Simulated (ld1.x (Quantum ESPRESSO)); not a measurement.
**Hf: generating and testing a TM potential**

Aim: build the potential from the settings below, then test how well it stands in for the atom: other configurations, scattering, ghost states and the plane-wave cutoff that it needs.

The numbers are computed with ld1.x (Quantum ESPRESSO) 7.5 (PBE, scalar-relativistic, spin-unpolarised reference atom).

### 1 Settings

The settings as typed:

| Property | Result |
| --- | --- |
| element | hafnium (Hf, Z = 72) |
| type | norm-conserving Troullier–Martins (Kleinman–Bylander form) |
| frozen core | [Xe] 4f14 |
| valence charge | 4 |
| reference configuration | 5d2.5 6s1.5 6p0 |
| partial waves | 6s (bound): rc 2.75 bohr; 6p (bound, empty): rc 3.30 bohr; 5d (bound): rc 2.05 bohr |
| local potential | all-electron potential smoothed inside 1.80 bohr (lloc = -2) |
| core correction | a·sin(br)/r model core inside 1.05 bohr |

An earlier all-electron run gives the scale for the radii.

All-electron outer shells of the reference configuration (PBE, scalar-relativistic, ld1.x):

```json
{"shell": "5p", "level (eV)": "-34.88", "outermost node (bohr)": "0.60", "outermost maximum (bohr)": "1.16"}
{"shell": "4f", "level (eV)": "-16.09", "outermost node (bohr)": "–", "outermost maximum (bohr)": "0.45"}
{"shell": "6s", "level (eV)": "-4.90", "outermost node (bohr)": "1.37", "outermost maximum (bohr)": "2.93"}
{"shell": "5d", "level (eV)": "-2.30", "outermost node (bohr)": "0.67", "outermost maximum (bohr)": "1.71"}
{"shell": "6p", "level (eV)": "-1.32", "outermost node (bohr)": "1.67", "outermost maximum (bohr)": "4.15"}
```

### 2 Generation

Hf.in

```
 &input
   title='Hf', zed=72., rel=1, dft='PBE', iswitch=3,
   config='[Xe] 4f14 5d2.5 6s1.5 6p0',
   nld=3, rlderiv=3.60, eminld=-2.0, emaxld=5.0, deld=0.02
 /
 &inputp
   pseudotype=2, tm=.true., lloc=-2, rcloc=1.80,
   nlcc=.true., rcore=1.05,
   file_pseudopw='Hf.UPF', file_wfcaegen='ae.wfc', file_wfcncgen='nc.wfc', file_beta='beta', file_chi='chi'
 /
3
6S  1  0   1.50   0.00  2.75  2.75  0.0
6P  2  1   0.00   0.00  3.30  3.30  0.0
5D  3  2   2.50   0.00  2.05  2.05  0.0
 &test
   configts(1)='5d2.5 6s1.5 6p0'
 /
```

Launch:

```sh
$ ld1.x < Hf.in > Hf.out
```

Output in Hf.out (without the banner and most projector matrices):

```text
     Program LD1 v.7.5
     --------------------------- All-electron run ----------------------------

     Hf
     scalar relativistic calculation

     atomic number is 72.00
     dft =PBE   lsd =0 sic =0 latt =0  beta=0.20 tr2=1.0E-14
     Exchange-correlation= PBE
                           (   1   4   3   4   0   0   0)
     mesh =1271 r(mesh) =  99.31870 a.u. xmin = -7.00 dx = 0.01250
     1 Ry =  13.60569312 eV, c = 137.03599908

     n l     nl                  e(Ry)          e(Ha)          e(eV)
     1 0     1S 1( 2.00)     -4798.5594     -2399.2797    -65287.7270
     2 0     2S 1( 2.00)      -820.5912      -410.2956    -11164.7115
     2 1     2P 1( 6.00)      -720.4614      -360.2307     -9802.3769
     3 0     3S 1( 2.00)      -186.9333       -93.4666     -2543.3570
     3 1     3P 1( 6.00)      -157.0249       -78.5125     -2136.4332
     4 0     4S 1( 2.00)       -37.6177       -18.8088      -511.8146
     4 1     4P 1( 6.00)       -27.8076       -13.9038      -378.3412
     3 2     3D 1(10.00)      -121.6492       -60.8246     -1655.1222
     5 0     5S 1( 2.00)        -4.8702        -2.4351       -66.2620
     5 1     5P 1( 6.00)        -2.5636        -1.2818       -34.8797
     4 2     4D 1(10.00)       -15.1355        -7.5677      -205.9286
     4 3     4F 1(14.00)        -1.1826        -0.5913       -16.0902
     5 2     5D 1( 2.50)        -0.1689        -0.0844        -2.2977
     6 0     6S 1( 1.50)        -0.3602        -0.1801        -4.9002
     6 1     6P 1( 0.00)        -0.0973        -0.0486        -1.3235

     final scf error:  9.0E-16 reached in  24 iterations

     Etot =  -30156.350724 Ry,  -15078.175362 Ha, -410298.053655 eV

     Ekin =   33046.560356 Ry,   16523.280178 Ha,  449621.358975 eV
     Encl =  -74403.978424 Ry,  -37201.989212 Ha,-1012317.697566 eV
     Eh   =   11816.287863 Ry,    5908.143931 Ha,  160768.786513 eV
     Exc  =    -615.220518 Ry,    -307.610259 Ha,   -8370.501578 eV

     normalization and overlap integrals

     s(1S/1S) =  1.000000  <r> =   0.0190  <r2> =    0.0005  r(max) =   0.0120
     s(2S/2S) =  1.000000  <r> =   0.0804  <r2> =    0.0076  r(max) =   0.0679
     s(2P/2P) =  1.000000  <r> =   0.0717  <r2> =    0.0063  r(max) =   0.0556
     s(3S/3S) =  1.000000  <r> =   0.2086  <r2> =    0.0498  r(max) =   0.1917
     s(3P/3P) =  1.000000  <r> =   0.2085  <r2> =    0.0504  r(max) =   0.1893
     s(4S/4S) =  1.000000  <r> =   0.4682  <r2> =    0.2475  r(max) =   0.4375
     s(4P/4P) =  1.000000  <r> =   0.4976  <r2> =    0.2818  r(max) =   0.4599
     s(3D/3D) =  1.000000  <r> =   0.1890  <r2> =    0.0419  r(max) =   0.1550
     s(5S/5S) =  1.000000  <r> =   1.1358  <r2> =    1.4522  r(max) =   1.0109
     s(5P/5P) =  1.000000  <r> =   1.3453  <r2> =    2.0608  r(max) =   1.1599
     s(4D/4D) =  1.000000  <r> =   0.5351  <r2> =    0.3323  r(max) =   0.4716
     s(4F/4F) =  1.000000  <r> =   0.6778  <r2> =    0.5970  r(max) =   0.4542
     s(5D/5D) =  1.000000  <r> =   2.6071  <r2> =    8.6529  r(max) =   1.7089
     s(6S/6S) =  1.000000  <r> =   3.4990  <r2> =   14.0008  r(max) =   2.9251
     s(6P/6P) =  1.000000  <r> =   5.2744  <r2> =   32.5710  r(max) =   4.1509

     ------------------------ End of All-electron run ------------------------

     --------------------- Generating NC pseudopotential ---------------------

      Generating local potential from pseudized AE potential:
      Matching radius rcloc =   1.8000
      Enforcing V''(0)=0 (lloc=-2)

      Local pseudo, rcloc= 1.819 Estimated cut-off energy=     9.72 Ry

      Computing core charge for nlcc:

       r > 1.06 : true rho core
       r < 1.06 : rho core = a sin(br)/r    a=  20.75  b=   2.25

      Integrated core pseudo-charge :  17.42

      Wfc   6S  rcut= 2.782  Using Troullier-Martins method

      Wfc   6P  rcut= 3.315  Using Troullier-Martins method

      Wfc   5D  rcut= 2.061  Using Troullier-Martins method

     ------------------- End of pseudopotential generation -------------------

     [... the all-electron block is printed once more ...]


     Computing logarithmic derivative in   3.59521
     Computing logarithmic derivative in   3.59521
     Computing the partial wave expansion
     R is outside the sphere for l=    0 j= 0.00
     R is outside the sphere for l=    1 j= 0.00
     R is outside the sphere for l=    2 j= 0.00

     ---------------------- Testing the pseudopotential ----------------------

     Hf
     scalar relativistic calculation

     atomic number is 72.00   valence charge is  4.00
     dft =PBE   lsd =0 sic =0 latt =0  beta=0.20 tr2=1.0E-14
     mesh =1271 r(mesh) =  99.31870 xmin = -7.00 dx = 0.01250

     n l     nl             e AE (Ry)        e PS (Ry)    De AE-PS (Ry)
     3 2     5D   1( 2.50)       -0.16888       -0.16888       -0.00000
     1 0     6S   1( 1.50)       -0.36016       -0.36016        0.00000
     2 1     6P   1( 0.00)       -0.09728       -0.09728       -0.00000

     eps = 2.9E-16  iter =  4

     Etot =  -30156.350724 Ry,  -15078.175362 Ha, -410298.053655 eV
     Etotps =   -35.012473 Ry,     -17.506237 Ha,    -476.368966 eV

     Ekin =       5.786909 Ry,       2.893455 Ha,      78.734914 eV
     Encl =     -13.585134 Ry,      -6.792567 Ha,    -184.835163 eV
     Ehrt =       4.951870 Ry,       2.475935 Ha,      67.373617 eV
     Ecxc =     -32.109569 Ry,     -16.054784 Ha,    -436.872940 eV
     (Ecc =     -29.366231 Ry,     -14.683116 Ha,    -399.547928 eV)
     Epseu=      -0.056549 Ry,      -0.028275 Ha,      -0.769394 eV

     ---------------------- End of pseudopotential test ----------------------
```

Run time: 1.5 s. Hardware: 1 thread of Neoverse-V2, shared host. (Generation and the later configuration tests together.)

Partial waves on a coarse radial grid (AE all-electron, PS pseudo):

| r (bohr) | 6s AE | 6s PS | 5d AE | 5d PS |
| --- | --- | --- | --- | --- |
| 0.165 | -0.1138 | 0.0119 | 0.1248 | 0.0039 |
| 0.330 | 0.1550 | 0.0248 | -0.2193 | 0.0294 |
| 0.495 | 0.0646 | 0.0397 | -0.2178 | 0.0896 |
| 0.660 | -0.1558 | 0.0579 | -0.0093 | 0.1845 |
| 0.825 | -0.2684 | 0.0806 | 0.2145 | 0.3004 |
| 0.990 | -0.2570 | 0.1095 | 0.3906 | 0.4169 |
| 1.155 | -0.1664 | 0.1457 | 0.5115 | 0.5151 |
| 1.320 | -0.0399 | 0.1903 | 0.5859 | 0.5847 |
| 1.485 | 0.0936 | 0.2432 | 0.6255 | 0.6246 |
| 1.650 | 0.2178 | 0.3029 | 0.6405 | 0.6403 |
| 1.815 | 0.3249 | 0.3664 | 0.6389 | 0.6389 |
| 1.980 | 0.4123 | 0.4289 | 0.6266 | 0.6266 |
| 2.145 | 0.4805 | 0.4856 | 0.6075 | 0.6075 |
| 2.310 | 0.5311 | 0.5321 | 0.5845 | 0.5845 |
| 2.475 | 0.5663 | 0.5664 | 0.5593 | 0.5593 |
| 2.640 | 0.5885 | 0.5885 | 0.5332 | 0.5332 |
| 2.805 | 0.5996 | 0.5996 | 0.5069 | 0.5069 |
| 2.970 | 0.6016 | 0.6016 | 0.4807 | 0.4807 |
| 3.135 | 0.5962 | 0.5962 | 0.4550 | 0.4550 |
| 3.300 | 0.5848 | 0.5848 | 0.4299 | 0.4299 |
| 3.465 | 0.5686 | 0.5686 | 0.4055 | 0.4055 |
| 3.630 | 0.5489 | 0.5489 | 0.3820 | 0.3820 |
| 3.795 | 0.5265 | 0.5265 | 0.3594 | 0.3594 |
| 3.960 | 0.5022 | 0.5022 | 0.3377 | 0.3377 |
| 4.125 | 0.4767 | 0.4767 | 0.3170 | 0.3170 |
| 4.290 | 0.4506 | 0.4506 | 0.2973 | 0.2973 |

(Part 1 of 2 ends here.)
